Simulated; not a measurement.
# La2B2Ir3: from a guess to a relaxed structure, part 2 of 4

The task: take a trial cell of La2B2Ir3 to zero force and stress.

DFT PBE, scalar-relativistic, plane waves, PAW. The steps go on from the part before.

## Step 3: Rough relaxation on the coarse mesh

input.yaml

```yaml
crystal:
  lattice:
    - [4.69101791, 0.0, 0.0]
    - [0.0, 4.69101791, 0.0]
    - [0.0, 0.0, 5.09881527]
  atoms:
    - { symbol: La, position: [0.5, 0.5, 0.5] }
    - { symbol: La, position: [0.0, 0.0, 0.0] }
    - { symbol: B, position: [0.5, 0.0, 0.0] }
    - { symbol: B, position: [0.0, 0.5, 0.0] }
    - { symbol: Ir, position: [0.5, 0.0, 0.5] }
    - { symbol: Ir, position: [0.0, 0.5, 0.5] }
    - { symbol: Ir, position: [0.0, 0.0, 0.5] }
basis:
  ecutwfc: 420
kpoints:
  mp_grid: { grid: [4, 4, 4] }
hamiltonian:
  xc: pbe
scf:
  occupations: { method: gaussian, width: 0.1 }
  lower_state_search: "off"
output:
  forces: true
  stress: true
  eigenvalues: true
relax:
  adjacent_minimum: "off"
  f_tol: 0.04
  max_steps: 70
  cell: { stress_tol: 0.4 }
```

The run is started by

```console
$ dft run input.yaml --threads 1 --pin off --max-ram 2560MiB --backend cpu --events-out ev --progress --plain --runs-dir out
```

Log:

```text
Warning: RAYON_NUM_THREADS=1 ignored (pool sized by the plan → 1); use --threads N
Engine: dft, x86_64-unknown-linux-gnu
Pseudopotentials: kind: paw
Pseudopotential: La, paw, valence charge 11, recommended cutoff 420 eV (normal), La.paw
Pseudopotential: B, paw, valence charge 3, recommended cutoff 420 eV (normal), B.paw
Pseudopotential: Ir, paw, valence charge 17, recommended cutoff 420 eV (normal), Ir.paw
Functional definition: PBE
  parameter kappa = 0.804
  parameter beta = 0.06672455060314922
  exchange = pbe_x(kappa = kappa, mu = beta*pi^2/3)
  correlation = pbe_c(beta = beta)
Crystal: 7 atoms, lattice volume = 112.203 Å³
Basis set: ecut = 420 eV, 2193 PW (Γ), exchange–correlation on 64×64×72 points (8 copies of the dense FFT grid, shifted against one another)
Bands: 48, of which v1, the nominal top of the filled ones, is band 40 counted from 1 (39 counted from 0)
Symmetry: 16 space group operations
Space group: P4/mmm (ITA 123), of the structure as read, at distance tolerance 4.8e-5 Å
k-points: 18 of 64
Non-local potential: La, projectors of the file, l = 0: 3, l = 1: 2, l = 2: 2, l = 3: 3
Non-local potential: B, projectors of the file, l = 0: 2, l = 1: 2, l = 2: 1
Non-local potential: Ir, projectors of the file, l = 0: 3, l = 1: 2, l = 2: 2, l = 3: 1
PAW form: soft (Blöchl's): semilocal exchange-correlation on the pseudo side does not see the compensation charge
PAW one-centre angular grid: La, 590 points (default); XC on 64 Gauss nodes
PAW one-centre angular grid: B, 110 points (default); XC on 64 Gauss nodes
PAW one-centre angular grid: Ir, 590 points (default); XC on 64 Gauss nodes
Initial density: superposition of atomic densities (neutral atoms: chi_scale 0, normalization atom), corrected by the library's trained network
Initial wavefunctions: pseudopotential atomic-orbital guess
Functional: x = pbe(κ = 0.804, μ = 0.2195149727645171), c = pbe(β = 0.06672455060314922)
SCF iter   1: F=—  HF=-48605.966281 eV  |F-HF|=—  |Δ(HF+E_count)|=         —  Δρ=2.90e-2  dr2=3.10e0  ethr=1.77e-3  ⟨swp⟩=5.8  Hψ=3571  notcnv=0
preconditioner: auto → Kerker (q_TF=auto, 2.573 Å⁻¹)  [metal: Δε(μ)=0.020 eV  Ē_g=8.657 eV  σ=0.100 eV  W_gap=0.11  n_scr=28 (ndim 8)  ℏωp=25.0 eV  f_vac=0.008  D(μ)=5.50/eV (n_scr^D=48)]
SCF iter   2: F=—  HF=-48605.695233 eV  |F-HF|=—  |Δ(HF+E_count)|=   2.71e-1  Δρ=1.57e-2  dr2=1.01e0  ethr=1.77e-3  ⟨swp⟩=2.1  Hψ=1099  notcnv=0  defer=35
SCF iter   3: F=—  HF=-48605.559122 eV  |F-HF|=—  |Δ(HF+E_count)|=   1.36e-1  Δρ=4.09e-3  dr2=2.38e-2  ethr=1.27e-3  ⟨swp⟩=2.9  Hψ=1228  notcnv=0  defer=36
SCF iter   4: F=—  HF=-48605.555616 eV  |F-HF|=—  |Δ(HF+E_count)|=   3.51e-3  Δρ=2.08e-3  dr2=8.64e-3  ethr=3.02e-5  ⟨swp⟩=2.3  Hψ=1751  notcnv=0  defer=34
SCF iter   5: F=—  HF=-48605.554761 eV  |F-HF|=—  |Δ(HF+E_count)|=   8.55e-4  Δρ=7.25e-4  dr2=1.12e-3  ethr=1.09e-5  ⟨swp⟩=2.1  Hψ=1077  notcnv=0  defer=34
SCF iter   6: F=—  HF=-48605.554792 eV  |F-HF|=—  |Δ(HF+E_count)|=   3.09e-5  Δρ=2.23e-4  dr2=1.15e-4  ethr=1.42e-6  ⟨swp⟩=2.0  Hψ=1368  notcnv=0  defer=34
SCF iter   7: F=—  HF=-48605.554813 eV  |F-HF|=—  |Δ(HF+E_count)|=   2.11e-5  Δρ=7.28e-5  dr2=8.01e-6  ethr=1.45e-7  ⟨swp⟩=2.0  Hψ=1345  notcnv=0  defer=34
SCF iter   8: F=—  HF=-48605.554841 eV  |F-HF|=—  |Δ(HF+E_count)|=   2.83e-5  Δρ=1.78e-5  dr2=3.79e-7  ethr=1.01e-8  ⟨swp⟩=2.0  Hψ=1336  notcnv=0  defer=34
SCF iter   9: F=-48605.554841 eV  HF=-48605.554842 eV  |F-HF|=2.58e-8  |Δ(HF+E_count)|=   2.78e-7  Δρ=7.04e-6  dr2=5.32e-8  ethr=1.27e-10  ⟨swp⟩=14.4  Hψ=4674  notcnv=0
SCF 1 converged in 9 iterations: F = -48605.554841 eV  dr2 = 5.32e-8
relax step   1: F+E_penalty+E_count = -48605.55484148 eV  Δ(F+E_penalty+E_count) = +0.000e0 eV  max|allowed force component| = 4.873e-29 eV/Å  Δτ_max = 0.0000 Å  P = +57.523 GPa  Ω = 112.203 Å³  (9 SCF iters, dr2 threshold 1.00e-7 eV, accepted)
Crystal: 7 atoms, lattice volume = 124.084 Å³
Basis set: ecut = 420 eV, 2413 PW (Γ), exchange–correlation on 64×64×72 points (8 copies of the dense FFT grid, shifted against one another)
Initial density: handed on by an earlier stage of this run
Initial wavefunctions: those handed on with the density
SCF iter   1: F=—  HF=-48610.105541 eV  |F-HF|=—  |Δ(HF+E_count)|=         —  Δρ=2.64e-2  dr2=2.51e0  ethr=3.10e-3  ⟨swp⟩=13.5  Hψ=4559  notcnv=0
preconditioner: auto → Kerker (q_TF=auto, 2.531 Å⁻¹)  [metal: Δε(μ)=0.036 eV  Ē_g=8.312 eV  σ=0.100 eV  W_gap=0.20  n_scr=28 (ndim 8)  ℏωp=23.8 eV  f_vac=0.006  D(μ)=8.24/eV (n_scr^D=80)]
SCF iter   2: F=—  HF=-48609.906221 eV  |F-HF|=—  |Δ(HF+E_count)|=   1.99e-1  Δρ=1.11e-2  dr2=4.97e-1  ethr=3.10e-3  ⟨swp⟩=1.9  Hψ=1063  notcnv=0  defer=28
SCF iter   3: F=—  HF=-48609.855119 eV  |F-HF|=—  |Δ(HF+E_count)|=   5.11e-2  Δρ=2.09e-3  dr2=6.91e-3  ethr=6.29e-4  ⟨swp⟩=2.7  Hψ=1236  notcnv=0  defer=38
SCF iter   4: F=—  HF=-48609.853274 eV  |F-HF|=—  |Δ(HF+E_count)|=   1.84e-3  Δρ=5.63e-4  dr2=5.69e-4  ethr=8.75e-6  ⟨swp⟩=2.4  Hψ=1514  notcnv=0  defer=39
SCF iter   5: F=—  HF=-48609.853406 eV  |F-HF|=—  |Δ(HF+E_count)|=   1.31e-4  Δρ=2.26e-4  dr2=7.63e-5  ethr=7.20e-7  ⟨swp⟩=2.3  Hψ=1482  notcnv=0  defer=40
SCF iter   6: F=—  HF=-48609.853404 eV  |F-HF|=—  |Δ(HF+E_count)|=   1.61e-6  Δρ=7.36e-5  dr2=5.54e-6  ethr=9.65e-8  ⟨swp⟩=2.2  Hψ=1248  notcnv=0  defer=40
SCF iter   7: F=-48609.853405 eV  HF=-48609.853405 eV  |F-HF|=8.27e-8  |Δ(HF+E_count)|=   7.46e-7  Δρ=1.57e-5  dr2=3.80e-7  ethr=8.86e-10  ⟨swp⟩=14.3  Hψ=4888  notcnv=0
the search or the solves at the SCF's close seem to have found levels that the self-consistency loop had missed (the run counts 1). By its estimate they hold under 1e-12 electrons; where the run keeps them, the occupations were computed again with them
SCF 2 converged in 7 iterations: F = -48609.853405 eV  dr2 = 3.80e-7
relax step   2: F+E_penalty+E_count = -48609.85340485 eV  Δ(F+E_penalty+E_count) = -4.299e0 eV  max|allowed force component| = 1.116e-29 eV/Å  Δτ_max = 0.0000 Å  P = +27.335 GPa  Ω = 124.084 Å³  energy of the carried Pulay correction = -5.472e-3 eV  (7 SCF iters, dr2 threshold 7.00e-7 eV, accepted)
Crystal: 7 atoms, lattice volume = 132.527 Å³
Basis set: ecut = 420 eV, 2569 PW (Γ), exchange–correlation on 64×64×72 points (8 copies of the dense FFT grid, shifted against one another)
iter 1 solved again at ethr=2.90e-3 eV; its pass at ethr=3.10e-3 eV (dr2=2.29e0 eV) is discarded
SCF iter   1: F=—  HF=-48612.815367 eV  |F-HF|=—  |Δ(HF+E_count)|=         —  Δρ=2.45e-2  dr2=2.29e0  ethr=2.90e-3  ⟨swp⟩=1.1  Hψ=5813  notcnv=0
preconditioner: auto → Kerker (q_TF=auto, 2.503 Å⁻¹)  [metal: Δε(μ)=0.010 eV  Ē_g=8.053 eV  σ=0.100 eV  W_gap=0.06  n_scr=30 (ndim 8)  ℏωp=23.0 eV  f_vac=0.004  D(μ)=8.26/eV (n_scr^D=80)]
SCF iter   2: F=—  HF=-48612.638354 eV  |F-HF|=—  |Δ(HF+E_count)|=   1.77e-1  Δρ=1.06e-2  dr2=4.07e-1  ethr=2.90e-3  ⟨swp⟩=3.9  Hψ=1375  notcnv=0  defer=4
SCF iter   3: F=—  HF=-48612.589401 eV  |F-HF|=—  |Δ(HF+E_count)|=   4.90e-2  Δρ=1.99e-3  dr2=1.20e-2  ethr=5.15e-4  ⟨swp⟩=2.6  Hψ=1685  notcnv=0  defer=36
SCF iter   4: F=—  HF=-48612.588409 eV  |F-HF|=—  |Δ(HF+E_count)|=   9.92e-4  Δρ=8.65e-4  dr2=1.79e-3  ethr=1.52e-5  ⟨swp⟩=1.5  Hψ=993  notcnv=0  defer=38
SCF iter   5: F=—  HF=-48612.588350 eV  |F-HF|=—  |Δ(HF+E_count)|=   5.92e-5  Δρ=2.78e-4  dr2=2.05e-4  ethr=2.27e-6  ⟨swp⟩=2.1  Hψ=1419  notcnv=0  defer=38
SCF iter   6: F=—  HF=-48612.588580 eV  |F-HF|=—  |Δ(HF+E_count)|=   2.31e-4  Δρ=1.58e-4  dr2=5.19e-5  ethr=2.60e-7  ⟨swp⟩=2.0  Hψ=1249  notcnv=0  defer=37
SCF iter   7: F=—  HF=-48612.588580 eV  |F-HF|=—  |Δ(HF+E_count)|=   3.32e-7  Δρ=5.49e-5  dr2=8.24e-6  ethr=6.57e-8  ⟨swp⟩=2.1  Hψ=1417  notcnv=0  defer=38
SCF iter   8: F=—  HF=-48612.588580 eV  |F-HF|=—  |Δ(HF+E_count)|=   3.46e-7  Δρ=1.86e-5  dr2=8.56e-7  ethr=1.04e-8  ⟨swp⟩=2.1  Hψ=1186  notcnv=0  defer=38
SCF iter   9: F=-48612.588580 eV  HF=-48612.588580 eV  |F-HF|=3.88e-8  |Δ(HF+E_count)|=   1.51e-7  Δρ=5.78e-6  dr2=7.89e-8  ethr=8.86e-10  ⟨swp⟩=15.5  Hψ=4895  notcnv=0
SCF 3 converged in 9 iterations: F = -48612.588580 eV  dr2 = 7.89e-8
relax step   3: F+E_penalty+E_count = -48612.58858029 eV  Δ(F+E_penalty+E_count) = -2.735e0 eV  max|allowed force component| = 4.096e-29 eV/Å  Δτ_max = 0.0000 Å  P = +11.574 GPa  Ω = 132.527 Å³  energy of the carried Pulay correction = -9.057e-3 eV  (9 SCF iters, dr2 threshold 7.00e-7 eV, accepted)
[... from here on, the SCF cycles and remarks between the steps are left out ...]
relax step   4: F+E_penalty+E_count = -48614.52709605 eV  Δ(F+E_penalty+E_count) = -1.939e0 eV  max|allowed force component| = 3.215e-29 eV/Å  Δτ_max = 0.0000 Å  P = +5.508 GPa  Ω = 135.733 Å³  energy of the carried Pulay correction = -1.038e-2 eV  (9 SCF iters, dr2 threshold 7.00e-7 eV, accepted)
relax step   5: F+E_penalty+E_count = -48615.04399951 eV  Δ(F+E_penalty+E_count) = -5.169e-1 eV  max|allowed force component| = 1.003e-29 eV/Å  Δτ_max = 0.0000 Å  P = +6.599 GPa  Ω = 136.580 Å³  energy of the carried Pulay correction = -1.074e-2 eV  (8 SCF iters, dr2 threshold 7.00e-7 eV, accepted)
relax step   6: F+E_penalty+E_count = -48615.15319576 eV  Δ(F+E_penalty+E_count) = -1.092e-1 eV  max|allowed force component| = 1.111e-28 eV/Å  Δτ_max = 0.0000 Å  P = -2.056 GPa  Ω = 143.773 Å³  energy of the carried Pulay correction = -1.350e-2 eV  (7 SCF iters, dr2 threshold 7.00e-7 eV, accepted)
relax step   7: F+E_penalty+E_count = -48615.16808715 eV  Δ(F+E_penalty+E_count) = -1.489e-2 eV  max|allowed force component| = 9.018e-29 eV/Å  Δτ_max = 0.0000 Å  P = -0.035 GPa  Ω = 141.761 Å³  energy of the carried Pulay correction = -1.274e-2 eV  (7 SCF iters, dr2 threshold 7.00e-7 eV, accepted)
relax step   8: F+E_penalty+E_count = -48615.40598962 eV  Δ(F+E_penalty+E_count) = -2.379e-1 eV  max|allowed force component| = 7.291e-29 eV/Å  Δτ_max = 0.0000 Å  P = +2.604 GPa  Ω = 141.761 Å³  stress off target by 3.75e0 GPa  SCF on the basis re-selected at this cell (its energy is not comparable with the rows above)  (7 SCF iters)
relax step   9: F+E_penalty+E_count = -48615.44692498 eV  Δ(F+E_penalty+E_count) = -4.094e-2 eV  max|allowed force component| = 1.137e-29 eV/Å  Δτ_max = 0.0000 Å  P = +0.683 GPa  Ω = 144.548 Å³  energy of the carried Pulay correction = -9.245e-4 eV  (7 SCF iters, dr2 threshold 7.00e-7 eV, accepted)
relax step  10: F+E_penalty+E_count = -48615.45032434 eV  Δ(F+E_penalty+E_count) = -3.399e-3 eV  max|allowed force component| = 4.263e-29 eV/Å  Δτ_max = 0.0000 Å  P = +0.032 GPa  Ω = 145.624 Å³  energy of the carried Pulay correction = -1.325e-3 eV  (6 SCF iters, dr2 threshold 7.00e-7 eV, accepted)
iter 1 solved again at ethr=1.72e-7 eV; its pass at ethr=3.10e-3 eV (dr2=1.36e-4 eV) is discarded
SCF iter   1: F=—  HF=-48615.451251 eV  |F-HF|=—  |Δ(HF+E_count)|=         —  Δρ=1.44e-4  dr2=1.25e-6  ethr=1.72e-7  ⟨swp⟩=3.9  Hψ=6049  notcnv=0
preconditioner: auto → Kerker (q_TF=auto, 2.464 Å⁻¹)  [metal: Δε(μ)=0.054 eV  Ē_g=7.833 eV  σ=0.100 eV  W_gap=0.29  n_scr=30 (ndim 8)  ℏωp=22.0 eV  f_vac=0.007  D(μ)=5.69/eV (n_scr^D=46)]
SCF iter   2: F=—  HF=-48615.451415 eV  |F-HF|=—  |Δ(HF+E_count)|=   1.64e-4  Δρ=7.33e-5  dr2=3.50e-7  ethr=1.59e-9  ⟨swp⟩=2.1  Hψ=1521  notcnv=0
SCF iter   3: F=—  HF=-48615.451475 eV  |F-HF|=—  |Δ(HF+E_count)|=   5.92e-5  Δρ=3.22e-6  dr2=3.36e-8  ethr=4.43e-10  ⟨swp⟩=2.1  Hψ=1503  notcnv=0
SCF iter   4: F=—  HF=-48615.451475 eV  |F-HF|=—  |Δ(HF+E_count)|=   3.40e-8  Δρ=1.46e-6  dr2=1.05e-8  ethr=4.26e-11  ⟨swp⟩=1.6  Hψ=1001  notcnv=0
iter 5 did not close the SCF: its close was put off for the readings that it lacked (scf_convergence_deferred on its scf_iter line)
SCF iter   5: F=-48615.451475 eV  HF=-48615.451475 eV  |F-HF|=1.82e-10  |Δ(HF+E_count)|=   2.79e-9  Δρ=5.11e-7  dr2=8.63e-10  ethr=1.32e-11  ⟨swp⟩=2.0  Hψ=1525  notcnv=0
SCF iter   6: F=-48615.451475 eV  HF=-48615.451475 eV  |F-HF|=2.91e-11  |Δ(HF+E_count)|=  1.24e-10  Δρ=1.49e-7  dr2=4.76e-11  ethr=1.09e-12  ⟨swp⟩=4.6  Hψ=3219  notcnv=0
SCF 11 converged in 6 iterations: F = -48615.451475 eV  dr2 = 4.76e-11
relax step  11: F+E_penalty+E_count = -48615.45147468 eV  Δ(F+E_penalty+E_count) = -1.150e-3 eV  max|allowed force component| = 4.649e-29 eV/Å  Δτ_max = 0.0000 Å  P = +0.017 GPa  Ω = 145.624 Å³  stress off target by 4.33e-2 GPa  SCF on the basis re-selected at this cell (its energy is not comparable with the rows above)  (6 SCF iters)
basis re-selected at this cell: Δ(F+E_penalty+E_count) = -1.150e-3 eV, ΔP = -0.015 GPa vs the last step (what re-selecting the basis moved, of the pressure what is left beyond the Pulay correction that the steps carried, after the strain that the cell walked since its last selection, with what the two solves' SCF thresholds leave and, on support functions, any second-order correction that the steps lacked; it is no measure of the basis error at this ecutwfc). This SCF's stress stands 4.33e-2 GPa from its target on what of the cell is left free (relax.cell.stress_tol is 4.00e-1 GPa) and its largest allowed force component is 4.65e-29 eV/Å (relax.f_tol is 4.00e-2 eV/Å): within both
SCF converged after 6 iterations
Free energy (F): -48615.451475 eV
Harris-Foulkes:  -48615.451475 eV  (|F-HF|=2.91e-11)
Internal energy: -48615.423004 eV  (E = F + TS)
E sigma→0 (E₀):  -48615.437239 eV
Entropy (-TS):   -0.028470 eV (-4.067 meV/atom)
Fermi energy:    12.975968 eV
--- Per-component energies (eV) ---
  E_band       = -830.128459
  E_kinetic    = 2342.389879
  E_local      = -7556.646620  (includes V_loc(G=0)·N_el)
  E_nonlocal   = 445.586214
  E_hartree    = 3018.766130
  E_xc         = -1141.116283
  E_vxc        = -1264.122778  (∫ρ·V_xc dr)
  E_paw        = -38666.093594  (= ΣΔE_a)
  E_vpaw       = -834.867544  (= ΣTr[D̂ρ^β])
  E_aug_tail   = 0.000210  (compensation charges beyond the density's cutoff)
  E_ewald      = -7058.308940
  E_smearing   = -0.028470  (= −TS)
  E_closure    = -0.000000  (closes the sum)
  Σ components = -48615.451475   (vs F -48615.451475, Δ=0.00e0)
--- Forces (eV/Å), atoms counted from 1 ---
  atom   1  La    -0.00000000    -0.00000000     0.00000000
  atom   2  La     0.00000000     0.00000000     0.00000000
  atom   3  B      0.00000000    -0.00000000     0.00000000
  atom   4  B     -0.00000000     0.00000000     0.00000000
  atom   5  Ir     0.00000000    -0.00000000     0.00000000
  atom   6  Ir     0.00000000     0.00000000     0.00000000
  atom   7  Ir     0.00000000    -0.00000000     0.00000000
  max |Σ_I F_I| component: 2.80e-29 eV/Å
--- Stress (GPa, compression-positive) ---
        0.043332       0.000000       0.000000
        0.000000       0.043332       0.000000
        0.000000       0.000000      -0.034402
  P = ⅓ Tr σ = 0.0174 GPa (0.174 kbar)
--- Band table (eV; the first three rows and the last of 18) ---
  k-point 0: bands = ["-78.7959", "-78.6235", "-78.6231", "-36.4432", "-35.6976", "-35.6976", "-35.6555", "-35.6555", "-35.3867", "-35.3867", "-35.3453", "-35.3453", "-19.0158", "-18.5147", "-2.8455", "-2.8455", "-2.8117", "-2.4349", "-2.2324", "-2.2324", "5.0501", "5.7099", "8.0515", "8.2523", "8.2523", "8.7697", "8.8884", "8.9254", "9.8044", "10.3442", "10.6517", "10.6517", "11.9472", "11.9945", "11.9945", "12.4647", "12.5593", "12.5593", "12.7337", "12.9250", "13.8322", "13.8322", "13.8627", "14.7256", "15.4047", "15.4047", "15.8389", "15.8389"]
  k-point 1: bands = ["-78.7955", "-78.6235", "-78.6231", "-36.4515", "-35.6975", "-35.6975", "-35.6552", "-35.6552", "-35.3867", "-35.3867", "-35.3452", "-35.3452", "-19.0131", "-18.3501", "-3.4799", "-2.8666", "-2.8337", "-2.8337", "-2.3222", "-2.3222", "5.5839", "6.2301", "7.9606", "8.8292", "8.8538", "8.8538", "8.9175", "9.7998", "10.0702", "10.0702", "10.2706", "10.3346", "10.6068", "11.1668", "11.4501", "11.4501", "11.9516", "12.7297", "13.4143", "13.4143", "14.4112", "14.4112", "15.0852", "15.2292", "15.2292", "15.4068", "15.4941", "15.8513"]
  k-point 2: bands = ["-78.7952", "-78.6235", "-78.6231", "-36.4599", "-35.6974", "-35.6974", "-35.6550", "-35.6550", "-35.3866", "-35.3866", "-35.3451", "-35.3451", "-19.0104", "-18.1770", "-4.3536", "-2.9285", "-2.8199", "-2.8199", "-2.4107", "-2.4107", "6.8480", "7.1635", "7.3614", "8.3648", "8.8915", "8.9466", "9.0842", "9.3830", "9.3830", "9.8211", "9.9746", "9.9746", "10.3317", "11.2917", "11.2917", "11.9561", "12.7257", "12.8306", "12.8306", "13.8805", "14.9755", "14.9755", "15.0722", "15.6261", "15.6612", "15.7312", "15.7312", "15.8482"]
  k-point 17: bands = ["-78.7948", "-78.6235", "-78.6235", "-36.4594", "-35.6977", "-35.6977", "-35.5702", "-35.5702", "-35.4344", "-35.4306", "-35.3907", "-35.3834", "-18.9814", "-18.1769", "-4.3422", "-3.0538", "-3.0538", "-2.9420", "-2.4351", "-2.4351", "7.7443", "7.7443", "8.3897", "8.3897", "9.4677", "9.4708", "9.6156", "9.9484", "10.0982", "10.0982", "10.3616", "10.3616", "10.4159", "10.5947", "10.6220", "11.6346", "11.6346", "12.0427", "12.0427", "13.7472", "14.0411", "14.3025", "14.3987", "14.9026", "15.3355", "15.5792", "15.5792", "15.9467"]
--- Relaxed structure (9 steps of the walk, 9 accepted, 2 SCFs on fresh bases) ---
  F+E_penalty+E_count = -48615.45147468 eV   max|allowed force component| = 4.649e-29 eV/Å   (the final SCF, on the basis selected at the relaxed cell)
  cell:  # Å, volume = 145.6245 Å³
    - [5.63587088117137, 3.5589893713327295e-33, 0.0]
    - [5.61945690210431e-34, 5.63587088117137, 0.0]
    - [0.0, 0.0, 4.584713926578523]
  atoms:
    - { symbol: La, position: [0.49999999999999994, 0.49999999999999994, 0.49999999999999994] }
    - { symbol: La, position: [6.370670355527127e-35, 6.6071859179697e-36, 0.0] }
    - { symbol: B, position: [0.49999999999999994, 1.743349158612503e-36, 0.0] }
    - { symbol: B, position: [-1.7880963136077734e-35, 0.49999999999999994, 0.0] }
    - { symbol: Ir, position: [0.49999999999999994, -3.646714143488018e-36, 0.49999999999999994] }
    - { symbol: Ir, position: [-3.4351853923947035e-35, 0.49999999999999994, 0.49999999999999994] }
    - { symbol: Ir, position: [2.8348217632552457e-36, -3.686807594363653e-36, 0.49999999999999994] }
```

It took 3.1 min on 1 thread of Intel Xeon at 2.50GHz (Skylake/Cascade Lake), shared host; peak memory 0.5 GiB.

Step by step:

| step | E - E(step 1) (eV/cell) | largest force component (eV/Å) | pressure (GPa) | volume (Å³) |
| --- | --- | --- | --- | --- |
| 1 | 0.0000 | 0.0000 | 57.52 | 112.20 |
| 2 | -4.2986 | 0.0000 | 27.34 | 124.08 |
| 3 | -7.0337 | 0.0000 | 11.57 | 132.53 |
| 4 | -8.9723 | 0.0000 | 5.51 | 135.73 |
| 5 | -9.4892 | 0.0000 | 6.60 | 136.58 |
| 6 | -9.5984 | 0.0000 | -2.06 | 143.77 |
| 7 | -9.6132 | 0.0000 | -0.03 | 141.76 |
| 8 | -9.8511 | 0.0000 | 2.60 | 141.76 |
| 9 | -9.8921 | 0.0000 | 0.68 | 144.55 |
| 10 | -9.8955 | 0.0000 | 0.03 | 145.62 |
| 11 | -9.8966 | 0.0000 | 0.02 | 145.62 |

Step 1 is the start. Steps 8, 11 each repeat the geometry before them on a plane-wave basis chosen anew, so the energy can jump there without any move.

|  | before | after | change |
| --- | --- | --- | --- |
| a (Å) | 4.691 | 5.636 | +20.1 % |
| b (Å) | 4.691 | 5.636 | +20.1 % |
| c (Å) | 5.099 | 4.585 | -10.1 % |
| volume (Å³/atom) | 16.03 | 20.80 | +29.8 % |
| shortest distance (Å) | 2.346 | 2.292 | -2.3 % |
| space group (0.01 Å) | P4/mmm | P4/mmm | same |

Forces and stress were held to the start's 16 operations: a distortion of lower symmetry was not tested.

(Part 2 of 4 ends here.)
